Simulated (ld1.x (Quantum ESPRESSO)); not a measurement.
**Phosphorus: generating and testing a TM potential**

Aim: build the potential from the settings below, then test how well it stands in for the atom: other configurations, scattering, ghost states and the plane-wave cutoff that it needs.

Program: ld1.x (Quantum ESPRESSO) 7.5. Reference atom: PBE, scalar-relativistic, spherical and spin-unpolarised. All values are calculated.

### Step 1. Settings

Typed settings, in words:

| Item | Value |
| --- | --- |
| element | phosphorus (P, Z = 15) |
| type | norm-conserving Troullier–Martins (Kleinman–Bylander form) |
| frozen core | [Ne] |
| valence charge | 5 |
| reference configuration | 3s2 3p3 |
| partial waves | 3s (bound): rc 1.10 bohr; 3d channel at 0.05 Ry: rc 1.20 bohr; 3p (bound): rc 1.20 bohr |
| local potential | the p channel |
| core correction | not asked for |

The nodes and maxima of the atom's own shells, from an earlier all-electron run, set the scale for the radii.

All-electron outer shells of the reference configuration (PBE, scalar-relativistic, ld1.x):

```
shell  level (eV)  outermost node (bohr)  outermost maximum (bohr)
   2s     -173.99                   0.14                      0.42
   2p     -124.49                      –                      0.36
   3s      -13.97                   0.65                      1.58
   3p       -5.51                   0.64                      1.83
```

### Step 2. The generation run

File P.in:

```
 &input
   title='P', zed=15., rel=1, dft='PBE', iswitch=3,
   config='[Ne] 3s2 3p3 3d-2',
   nld=3, rlderiv=1.30, eminld=-3.0, emaxld=5.0, deld=0.02
 /
 &inputp
   pseudotype=2, tm=.true., lloc=1,
   nlcc=.false.,
   file_pseudopw='P.UPF', file_wfcaegen='ae.wfc', file_wfcncgen='nc.wfc', file_beta='beta', file_chi='chi'
 /
3
3S  1  0   2.00   0.00  1.10  1.10  0.0
3D  3  2  -2.00   0.05  1.20  1.20  0.0
3P  2  1   3.00   0.00  1.20  1.20  0.0
 &test
   configts(1)='3s2 3p3'
 /
```

Run with:

```bash
$ ld1.x < P.in > P.out
```

The output, P.out (without the banner and most projector matrices):

```text
     Program LD1 v.7.5
     --------------------------- All-electron run ----------------------------

     P
     scalar relativistic calculation

     atomic number is 15.00
     dft =PBE   lsd =0 sic =0 latt =0  beta=0.20 tr2=1.0E-14
     Exchange-correlation= PBE
                           (   1   4   3   4   0   0   0)
     mesh =1147 r(mesh) = 101.18493 a.u. xmin = -7.00 dx = 0.01250
     1 Ry =  13.60569312 eV, c = 137.03599908

     n l     nl                  e(Ry)          e(Ha)          e(eV)
     1 0     1S 1( 2.00)      -153.1838       -76.5919     -2084.1715
     2 0     2S 1( 2.00)       -12.7881        -6.3941      -173.9915
     2 1     2P 1( 6.00)        -9.1501        -4.5751      -124.4937
     3 0     3S 1( 2.00)        -1.0267        -0.5134       -13.9693
     3 1     3P 1( 3.00)        -0.4047        -0.2024        -5.5068

     final scf error:  5.1E-15 reached in  24 iterations

     Etot =    -683.805637 Ry,    -341.902819 Ha,   -9303.649656 eV

     Ekin =     685.944791 Ry,     342.972395 Ha,    9332.754320 eV
     Encl =   -1630.856241 Ry,    -815.428120 Ha,  -22188.929539 eV
     Eh   =     307.091979 Ry,     153.545990 Ha,    4178.199232 eV
     Exc  =     -45.986166 Ry,     -22.993083 Ha,    -625.673668 eV

     normalization and overlap integrals

     s(1S/1S) =  1.000000  <r> =   0.1036  <r2> =    0.0144  r(max) =   0.0675
     s(2S/2S) =  1.000000  <r> =   0.5197  <r2> =    0.3221  r(max) =   0.4187
     s(2P/2P) =  1.000000  <r> =   0.4853  <r2> =    0.2957  r(max) =   0.3559
     s(3S/3S) =  1.000000  <r> =   1.8959  <r2> =    4.1855  r(max) =   1.5753
     s(3P/3P) =  1.000000  <r> =   2.3728  <r2> =    6.7870  r(max) =   1.8302

     ------------------------ End of All-electron run ------------------------

     --------------------- Generating NC pseudopotential ---------------------

      Generating local pot.: lloc=1, matching radius rcloc =   1.2000

      Wfc   3S  rcut= 1.096  Using Troullier-Martins method

      Wfc   3D  rcut= 1.212  Using Troullier-Martins method

     ------------------- End of pseudopotential generation -------------------

     [... the all-electron block is printed once more ...]


     Computing logarithmic derivative in   1.29786
     Computing logarithmic derivative in   1.29786
     Computing the partial wave expansion
     R is outside the sphere for l=    0 j= 0.00
       no projector for channel:   1
     R is outside the sphere for l=    2 j= 0.00

     ---------------------- Testing the pseudopotential ----------------------

     P
     scalar relativistic calculation

     atomic number is 15.00   valence charge is  5.00
     dft =PBE   lsd =0 sic =0 latt =0  beta=0.20 tr2=1.0E-14
     mesh =1147 r(mesh) = 101.18493 xmin = -7.00 dx = 0.01250

     n l     nl             e AE (Ry)        e PS (Ry)    De AE-PS (Ry)
     1 0     3S   1( 2.00)       -1.02672       -1.02671       -0.00001
     2 1     3P   1( 3.00)       -0.40475       -0.40473       -0.00002

     eps = 4.0E-15  iter = 24

     Etot =    -683.805637 Ry,    -341.902819 Ha,   -9303.649656 eV
     Etotps =   -12.814252 Ry,      -6.407126 Ha,    -174.346783 eV

     Ekin =       4.965838 Ry,       2.482919 Ha,      67.563671 eV
     Encl =     -26.011912 Ry,     -13.005956 Ha,    -353.910092 eV
     Ehrt =      10.409820 Ry,       5.204910 Ha,     141.632814 eV
     Ecxc =      -2.957371 Ry,      -1.478686 Ha,     -40.237088 eV
     Epseu=       0.779373 Ry,       0.389687 Ha,      10.603912 eV

     ---------------------- End of pseudopotential test ----------------------
```

Wall time 0.82 s (1 thread, shared host). This counts the later configuration tests of the new file too.

All-electron and pseudo partial waves u(r) = r·R(r), from the program's wave files:

| r (bohr) | 3s AE | 3s PS |
| --- | --- | --- |
| 0.060 | 0.1961 | 0.0569 |
| 0.120 | 0.0583 | 0.1101 |
| 0.180 | -0.1307 | 0.1564 |
| 0.240 | -0.2763 | 0.1931 |
| 0.300 | -0.3560 | 0.2189 |
| 0.360 | -0.3743 | 0.2343 |
| 0.420 | -0.3442 | 0.2413 |
| 0.480 | -0.2798 | 0.2435 |
| 0.540 | -0.1931 | 0.2446 |
| 0.600 | -0.0941 | 0.2486 |
| 0.660 | 0.0100 | 0.2589 |
| 0.720 | 0.1137 | 0.2784 |
| 0.780 | 0.2135 | 0.3095 |
| 0.840 | 0.3067 | 0.3534 |
| 0.900 | 0.3920 | 0.4091 |
| 0.960 | 0.4685 | 0.4723 |
| 1.020 | 0.5359 | 0.5362 |
| 1.080 | 0.5944 | 0.5944 |
| 1.140 | 0.6445 | 0.6445 |
| 1.200 | 0.6863 | 0.6863 |
| 1.260 | 0.7204 | 0.7204 |
| 1.320 | 0.7472 | 0.7472 |
| 1.380 | 0.7673 | 0.7673 |
| 1.440 | 0.7812 | 0.7812 |
| 1.500 | 0.7896 | 0.7896 |
| 1.560 | 0.7929 | 0.7929 |

### Step 3. Transferability test

File P.test.in:

```
 &input
   title='P', zed=15., rel=1, dft='PBE', iswitch=2,
   config='[Ne] 3s2 3p3 3d-2'
 /
 &test
   file_pseudo='P.UPF', nconf=8,
   configts(1)='3s2 3p3',
   configts(2)='3s2 3p2',
   configts(3)='3s2 3p1',
   configts(4)='3s2 3p0',
   configts(5)='3s1 3p3',
   configts(6)='3s0 3p5',
   configts(7)='3s2 3p2.5',
   configts(8)='3s1 3p0'
 /
```

Run with:

```bash
$ ld1.x < P.test.in > P.test.out
```

P.test.out, the pseudopotential blocks:

```text
     ---------------------- Testing the pseudopotential ----------------------

     P
     scalar relativistic calculation

     atomic number is 15.00   valence charge is  5.00
     dft =PBE   lsd =0 sic =0 latt =0  beta=0.20 tr2=1.0E-14
     mesh =1147 r(mesh) = 101.18493 xmin = -7.00 dx = 0.01250

     n l     nl             e AE (Ry)        e PS (Ry)    De AE-PS (Ry)
     1 0     3S   1( 2.00)       -1.02672       -1.02671       -0.00001
     2 1     3P   1( 3.00)       -0.40475       -0.40473       -0.00002

     eps = 4.1E-15  iter = 24

     Etot =    -683.805637 Ry,    -341.902819 Ha,   -9303.649656 eV
     Etotps =   -12.814252 Ry,      -6.407126 Ha,    -174.346783 eV

     Ekin =       4.965838 Ry,       2.482919 Ha,      67.563671 eV
     Encl =     -26.011912 Ry,     -13.005956 Ha,    -353.910092 eV
     Ehrt =      10.409820 Ry,       5.204910 Ha,     141.632814 eV
     Ecxc =      -2.957371 Ry,      -1.478686 Ha,     -40.237088 eV
     Epseu=       0.779373 Ry,       0.389687 Ha,      10.603912 eV

     ---------------------- End of pseudopotential test ----------------------

     ---------------------- Testing the pseudopotential ----------------------

     P
     [...]
     n l     nl             e AE (Ry)        e PS (Ry)    De AE-PS (Ry)
     1 0     3S   1( 2.00)       -1.71157       -1.71109       -0.00048
     2 1     3P   1( 2.00)       -1.04479       -1.04394       -0.00085

     eps = 9.6E-15  iter = 21

     Etot =    -683.090526 Ry,    -341.545263 Ha,   -9293.920070 eV
     Etotps =   -12.099444 Ry,      -6.049722 Ha,    -164.621322 eV
     dEtot_ae =       0.715111 Ry
     dEtot_ps =       0.714808 Ry,   Delta E=       0.000303 Ry

     [...]
     ---------------------- End of pseudopotential test ----------------------

     ---------------------- Testing the pseudopotential ----------------------

     P
     [...]
     n l     nl             e AE (Ry)        e PS (Ry)    De AE-PS (Ry)
     1 0     3S   1( 2.00)       -2.49572       -2.49398       -0.00175
     2 1     3P   1( 1.00)       -1.78418       -1.78107       -0.00311

     eps = 3.4E-15  iter = 16

     Etot =    -681.683247 Ry,    -340.841624 Ha,   -9274.773072 eV
     Etotps =   -10.693927 Ry,      -5.346963 Ha,    -145.498286 eV
     dEtot_ae =       2.122390 Ry
     dEtot_ps =       2.120325 Ry,   Delta E=       0.002064 Ry

     [...]
     ---------------------- End of pseudopotential test ----------------------

     ---------------------- Testing the pseudopotential ----------------------

     P
     [...]
     n l     nl             e AE (Ry)        e PS (Ry)    De AE-PS (Ry)
     1 0     3S   1( 2.00)       -3.35247       -3.34795       -0.00452
     2 1     3P   1( 0.00)       -2.59815       -2.59049       -0.00765  !

     eps = 2.6E-16  iter = 12

     Etot =    -679.497469 Ry,    -339.748735 Ha,   -9245.034047 eV
     Etotps =    -8.513173 Ry,      -4.256586 Ha,    -115.827619 eV
     dEtot_ae =       4.308168 Ry
     dEtot_ps =       4.301079 Ry,   Delta E=       0.007089 Ry

     [...]
     ---------------------- End of pseudopotential test ----------------------

     ---------------------- Testing the pseudopotential ----------------------

     P
     [...]
     n l     nl             e AE (Ry)        e PS (Ry)    De AE-PS (Ry)
     1 0     3S   1( 1.00)       -1.76236       -1.75877       -0.00359
     2 1     3P   1( 3.00)       -1.08858       -1.08801       -0.00056

     eps = 7.4E-16  iter = 14

     Etot =    -682.420191 Ry,    -341.210095 Ha,   -9284.799698 eV
     Etotps =   -11.430311 Ry,      -5.715156 Ha,    -155.517307 eV
     dEtot_ae =       1.385446 Ry
     dEtot_ps =       1.383941 Ry,   Delta E=       0.001505 Ry

     [...]
     ---------------------- End of pseudopotential test ----------------------

     ---------------------- Testing the pseudopotential ----------------------

     P
     [...]
     n l     nl             e AE (Ry)        e PS (Ry)    De AE-PS (Ry)
     1 0     3S   1( 0.00)       -1.12597       -1.11897       -0.00701  !
     2 1     3P   1( 5.00)       -0.48451       -0.48383       -0.00068

     eps = 3.4E-17  iter = 13

     Etot =    -682.541430 Ry,    -341.270715 Ha,   -9286.449244 eV
     Etotps =   -11.556165 Ry,      -5.778083 Ha,    -157.229635 eV
     dEtot_ae =       1.264207 Ry
     dEtot_ps =       1.258087 Ry,   Delta E=       0.006120 Ry

     [...]
     ---------------------- End of pseudopotential test ----------------------

     ---------------------- Testing the pseudopotential ----------------------

     P
     [...]
     n l     nl             e AE (Ry)        e PS (Ry)    De AE-PS (Ry)
     1 0     3S   1( 2.00)       -1.35452       -1.35435       -0.00017
     2 1     3P   1( 2.50)       -0.71036       -0.71006       -0.00030

     eps = 7.5E-15  iter = 23

     Etot =    -683.528192 Ry,    -341.764096 Ha,   -9299.874819 eV
     Etotps =   -12.536859 Ry,      -6.268429 Ha,    -170.572655 eV
     dEtot_ae =       0.277445 Ry
     dEtot_ps =       0.277393 Ry,   Delta E=       0.000052 Ry

     [...]
     ---------------------- End of pseudopotential test ----------------------

     ---------------------- Testing the pseudopotential ----------------------

     P
     [...]
     n l     nl             e AE (Ry)        e PS (Ry)    De AE-PS (Ry)
     1 0     3S   1( 1.00)       -4.29705       -4.27916       -0.01789  !
     2 1     3P   1( 0.00)       -3.50109       -3.48230       -0.01879  !

     eps = 2.3E-17  iter = 12

     Etot =    -675.675139 Ry,    -337.837569 Ha,   -9193.028591 eV
     Etotps =    -4.699674 Ry,      -2.349837 Ha,     -63.942325 eV
     dEtot_ae =       8.130498 Ry
     dEtot_ps =       8.114578 Ry,   Delta E=       0.015920 Ry

     [...]
     ---------------------- End of pseudopotential test ----------------------
```

Excitation and ionisation energies from 3s2 3p3, with the error of the potential.

```tsv
valence configuration	charge	ΔE all-electron (eV)	error AE − PS (meV)
3s2 3p2	+1	9.730	+4.1
3s2 3p1	+2	28.877	+28
3s2 3p0	+3	58.616	+96
3s1 3p3	+1	18.850	+20
3s0 3p5	0	17.200	+83
3s2 3p2.5	+0.5	3.775	+0.7
3s1 3p0	+4	110.621	+217
```

### Step 4. Scattering by logarithmic derivatives

Taken from the files of the generation run. The phase is arctan(r·u′/u) with u = r·R, unwrapped, with energies in Ry. A pole is an energy at which the radial function vanishes at the test radius. The pseudo phase is shifted by a multiple of π to meet the all-electron one at the reference energy. Levels narrower than the energy grid can be missing from the poles. The last column is the largest difference on the grid between −1 and +1 Ry.

```tsv
channel	radius (bohr)	reference (Ry)	poles AE	poles PS	window around the reference with phases within 0.05 rad (Ry)	largest difference near zero (rad)
s	1.30	-1.03	none	4.17	below 0.5	0.085
p	1.30	-0.40	none	none	below 1.1	0.029
d	1.30	0.05	none	none	the whole range	0.001
```

Phases (rad) along the scan:

| E (Ry) | s AE | s PS | p AE | p PS |
| --- | --- | --- | --- | --- |
| -3.00 | 1.018 | 1.008 | 1.138 | 1.122 |
| -2.52 | 0.962 | 0.954 | 1.103 | 1.091 |
| -2.04 | 0.891 | 0.886 | 1.061 | 1.052 |
| -1.56 | 0.800 | 0.799 | 1.011 | 1.005 |
| -1.08 | 0.683 | 0.683 | 0.948 | 0.946 |
| -0.60 | 0.530 | 0.528 | 0.869 | 0.869 |
| -0.12 | 0.333 | 0.319 | 0.766 | 0.766 |
| 0.36 | 0.089 | 0.048 | 0.631 | 0.624 |
| 0.84 | -0.182 | -0.267 | 0.453 | 0.424 |
| 1.32 | -0.446 | -0.578 | 0.222 | 0.148 |
| 1.80 | -0.671 | -0.841 | -0.053 | -0.194 |
| 2.28 | -0.850 | -1.047 | -0.339 | -0.543 |
| 2.76 | -0.987 | -1.208 | -0.596 | -0.831 |
| 3.24 | -1.092 | -1.340 | -0.801 | -1.043 |
| 3.72 | -1.174 | -1.458 | -0.958 | -1.196 |
| 4.20 | -1.239 | -1.578 | -1.076 | -1.309 |
| 4.68 | -1.291 | -1.719 | -1.167 | -1.395 |

### Step 5. Plane-wave convergence, by spherical Bessel functions

This step uses the generator's waves and projectors in a separate script. Basis: spherical Bessel functions vanishing at 20 bohr, q² up to the cutoff; potential fixed at the reference.

All-electron valence levels (Ry): 3s -1.0267, 3p -0.4047. The lowest levels of each channel (Ry) by cutoff; the last column sums, over occupied levels, occupation times the distance from the level at 400 Ry. A positive value at high cutoff is not a bound level.

| cutoff (Ry) | s #1 | d #1 | p #1 | f #1 | Σ f·Δε (mRy) |
| --- | --- | --- | --- | --- | --- |
| 8 | -0.8883 | 0.0641 | -0.3636 | 0.1143 | 400.2 |
| 15 | -0.9517 | 0.0639 | -0.3650 | 0.1143 | 269.1 |
| 25 | -0.9566 | 0.0638 | -0.3659 | 0.1143 | 256.8 |
| 35 | -0.9757 | 0.0637 | -0.3709 | 0.1143 | 203.4 |
| 50 | -1.0121 | 0.0637 | -0.3877 | 0.1143 | 80.3 |
| 70 | -1.0238 | 0.0636 | -0.4021 | 0.1143 | 13.6 |
| 80 | -1.0239 | 0.0636 | -0.4041 | 0.1143 | 7.3 |
| 100 | -1.0248 | 0.0636 | -0.4044 | 0.1143 | 4.7 |
| 120 | -1.0258 | 0.0636 | -0.4046 | 0.1143 | 2.3 |
| 180 | -1.0263 | 0.0636 | -0.4047 | 0.1143 | 1.1 |
| 200 | -1.0264 | 0.0636 | -0.4047 | 0.1143 | 0.7 |
| 260 | -1.0265 | 0.0636 | -0.4047 | 0.1143 | 0.5 |
| 400 | -1.0267 | 0.0636 | -0.4047 | 0.1143 | 0.0 |

The sum stays within 10 mRy from 80 Ry and within 1 mRy from 200 Ry. The sum leaves out empty levels, which can need more. Ghost test: no level below the all-electron spectrum of its channel (s, d, p, f tested).

### Step 6. What came out

```
                                                quantity                  value
               cutoffs for 10 and 1 mRy, occupied levels       80 Ry and 200 Ry
                                            bound ghosts             none found
                            largest test error (AE − PS)  +217 meV, for 3s1 3p0
largest phase difference near zero energy, channels read              0.085 rad
```

The worst unpolarised test, 3s1 3p0, is off by 217 meV on 110.6 eV; by total energies transferability rates as fair for so large an energy. That test lies far up in energy; among those under 40 eV, nearer to bonding, the largest error is 83 meV. The potential is hard: the looser tolerance needs 80 Ry. The slowest occupied level is 3s: taken alone it needs 120 Ry to come within 1 mRy, against 80 Ry for 3p. It is free of bound ghosts as far as tested. Of the channels read, s scatters worst near zero energy, by up to 0.09 rad. All of this concerns the isolated atom, not yet a solid.
